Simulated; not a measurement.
# P started in the widest void in chalcopyrite ZnSnP2, 65 atoms, charge −1

How does the host give way around this defect, what does it cost to form, and which levels does it put into the gap? The levels of theory are PBEsol and HSE06.

Program: an electronic-structure code, PAW, plane waves. These are calculated values, not measurements.

## Step 1: The system as built

65 atoms (16 Zn, 16 Sn, 33 P); a = 11.244 Å, b = 11.244 Å, c = 11.281 Å, α = 90.00°, β = 90.00°, γ = 90.00°. All atoms were shaken off their sites by about 0.02 Å along each axis; atoms next to an added one may be pushed further to make room. Defect site 1: (0.500, 0.500, 0.738).

Steps to follow: (2) PBEsol relaxation at the single k point (¼, ¼, ¼), on 1 × NVIDIA GB200 with 8 threads of Arm Neoverse-V2; (3) HSE06 single point at the single k point (¼, ¼, ¼), on 1 × NVIDIA GB200 with 8 threads of Arm Neoverse-V2.

## Step 2: Relaxation of the positions (PBEsol)

in.yaml

```yaml
crystal:
  lattice:
    - [11.243826, -0.000237, -0.000050]
    - [-0.000237, 11.243826, -0.000050]
    - [-0.000050, -0.000050, 11.280960]
  atoms:
    - { symbol: Zn, position: [0.001946, 0.000176, 0.000445] }
    - { symbol: Zn, position: [0.000132, 0.503607, 0.997599] }
    - { symbol: Zn, position: [0.503062, 0.999366, 0.999216] }
    - { symbol: Zn, position: [0.500171, 0.500863, 0.999175] }
    - { symbol: Zn, position: [0.999939, 0.248577, 0.251000] }
    - { symbol: Zn, position: [0.999935, 0.750105, 0.252694] }
    - { symbol: Zn, position: [0.503870, 0.249857, 0.246872] }
    - { symbol: Zn, position: [0.493827, 0.749254, 0.249090] }
    - { symbol: Zn, position: [0.252318, 0.000578, 0.750094] }
    - { symbol: Zn, position: [0.250232, 0.499476, 0.749380] }
    - { symbol: Zn, position: [0.751239, 0.000531, 0.750713] }
    - { symbol: Zn, position: [0.751311, 0.500145, 0.748862] }
    - { symbol: Zn, position: [0.250795, 0.252127, 0.500880] }
    - { symbol: Zn, position: [0.248783, 0.750633, 0.502629] }
    - { symbol: Zn, position: [0.750093, 0.248565, 0.501164] }
    - { symbol: Zn, position: [0.748410, 0.749454, 0.504004] }
    - { symbol: Sn, position: [0.002298, 0.998878, 0.499853] }
    - { symbol: Sn, position: [0.998676, 0.498343, 0.498629] }
    - { symbol: Sn, position: [0.502554, 0.000218, 0.502415] }
    - { symbol: Sn, position: [0.498020, 0.501061, 0.500090] }
    - { symbol: Sn, position: [0.250943, 0.996635, 0.249392] }
    - { symbol: Sn, position: [0.251698, 0.501464, 0.252434] }
    - { symbol: Sn, position: [0.751427, 0.998129, 0.245862] }
    - { symbol: Sn, position: [0.749812, 0.500573, 0.250341] }
    - { symbol: Sn, position: [0.250059, 0.250470, 0.999730] }
    - { symbol: Sn, position: [0.251944, 0.751098, 0.995835] }
    - { symbol: Sn, position: [0.752135, 0.249400, 0.002729] }
    - { symbol: Sn, position: [0.749067, 0.750468, 0.000141] }
    - { symbol: Sn, position: [0.997413, 0.248287, 0.751159] }
    - { symbol: Sn, position: [0.999792, 0.749701, 0.749359] }
    - { symbol: Sn, position: [0.499398, 0.247371, 0.751825] }
    - { symbol: Sn, position: [0.500917, 0.746714, 0.751940] }
    - { symbol: P, position: [0.112678, 0.125552, 0.127115] }
    - { symbol: P, position: [0.111913, 0.626041, 0.125124] }
    - { symbol: P, position: [0.614154, 0.125767, 0.123462] }
    - { symbol: P, position: [0.614546, 0.626512, 0.126404] }
    - { symbol: P, position: [0.140038, 0.127458, 0.623136] }
    - { symbol: P, position: [0.139238, 0.624872, 0.626336] }
    - { symbol: P, position: [0.637681, 0.123260, 0.627421] }
    - { symbol: P, position: [0.637942, 0.627260, 0.625583] }
    - { symbol: P, position: [0.386263, 0.374814, 0.124994] }
    - { symbol: P, position: [0.384576, 0.875651, 0.125666] }
    - { symbol: P, position: [0.886649, 0.375417, 0.123530] }
    - { symbol: P, position: [0.889113, 0.872136, 0.124903] }
    - { symbol: P, position: [0.373660, 0.135371, 0.375362] }
    - { symbol: P, position: [0.372327, 0.635798, 0.377461] }
    - { symbol: P, position: [0.874246, 0.139684, 0.374614] }
    - { symbol: P, position: [0.875280, 0.637178, 0.378399] }
    - { symbol: P, position: [0.128253, 0.361398, 0.374761] }
    - { symbol: P, position: [0.125115, 0.862843, 0.373135] }
    - { symbol: P, position: [0.621066, 0.363095, 0.376332] }
    - { symbol: P, position: [0.628815, 0.861042, 0.374243] }
    - { symbol: P, position: [0.371097, 0.115651, 0.874986] }
    - { symbol: P, position: [0.374763, 0.615827, 0.874114] }
    - { symbol: P, position: [0.875698, 0.114974, 0.876963] }
    - { symbol: P, position: [0.876986, 0.613889, 0.872831] }
    - { symbol: P, position: [0.365691, 0.374134, 0.628699] }
    - { symbol: P, position: [0.359718, 0.873932, 0.624371] }
    - { symbol: P, position: [0.861465, 0.374923, 0.623042] }
    - { symbol: P, position: [0.865158, 0.876322, 0.622329] }
    - { symbol: P, position: [0.122977, 0.387719, 0.876375] }
    - { symbol: P, position: [0.125958, 0.887436, 0.873089] }
    - { symbol: P, position: [0.628156, 0.388736, 0.876421] }
    - { symbol: P, position: [0.621912, 0.886605, 0.876332] }
    - { symbol: P, position: [0.497324, 0.499833, 0.735940] }
  symmetry: { detect: false }
kpoints:
  mp_grid: { grid: [1, 1, 1], shift: [0.25, 0.25, 0.25] }
hamiltonian:
  xc: pbesol
total_charge: -1
scf:
  occupations: { method: fermi_dirac, width: 0.01 }
relax:
  f_tol: 0.03
  max_steps: 80
  escape_saddle: false
  adjacent_minimum: "off"
output:
  forces: true
  eigenvalues: true
  populations: true
  charged_corrections: { epsilon: 10 }
```

Started as:

```bash
dft run in.yaml --threads 8 --pin off --max-ram 118750MiB --runs-dir r --events-out ev --progress --plain --backend cuda --devices 0, --max-vram 170GiB
```

After this run come: HSE06 on the final geometry.

What does the calculation give? Wanted: for each run, formation energy; host gap; top filled to lowest empty.

**Answer**, as computed:

```
             level        time  formation energy (eV)  host gap (eV)  top filled to lowest empty (eV)
PBEsol, relaxation  10 s (GPU)                   3.39           0.78                             0.94
             HSE06  26 s (GPU)                   4.61           1.77                             1.61
```

| quantity | value |
| --- | --- |
| relaxation | 13 recorded steps, 2.49 eV gained |
| largest shift | 1.06 Å (P65) |

**What this shows.** The relaxation lowers the energy by 2.49 eV; the largest shift is 1.06 Å (P65). A shift this large means that the defect left the place where it started, so the values belong to the end structure, not to the one named. The formation energy at E_F = VBM goes from 3.39 eV (PBEsol) to 4.61 eV (HSE06), as the host gap goes from 0.78 to 1.77 eV. The reservoirs are the elements' reference phases; where the defect changes the composition, the value depends on that choice. HSE06 puts 1 localised level over 0.1 eV inside the gap, at 0.36 (filled) eV, the tightest of them shared by about 10 atoms. Spin–orbit coupling is left out, which matters for the band edges of the heavier elements here. The host's edges were read at Γ, so band-like levels at this k point need not coincide with them. One k point and a cell of this size can leave errors of several tenths of an eV. The dielectric constant of 10 in the correction is an assumed value.
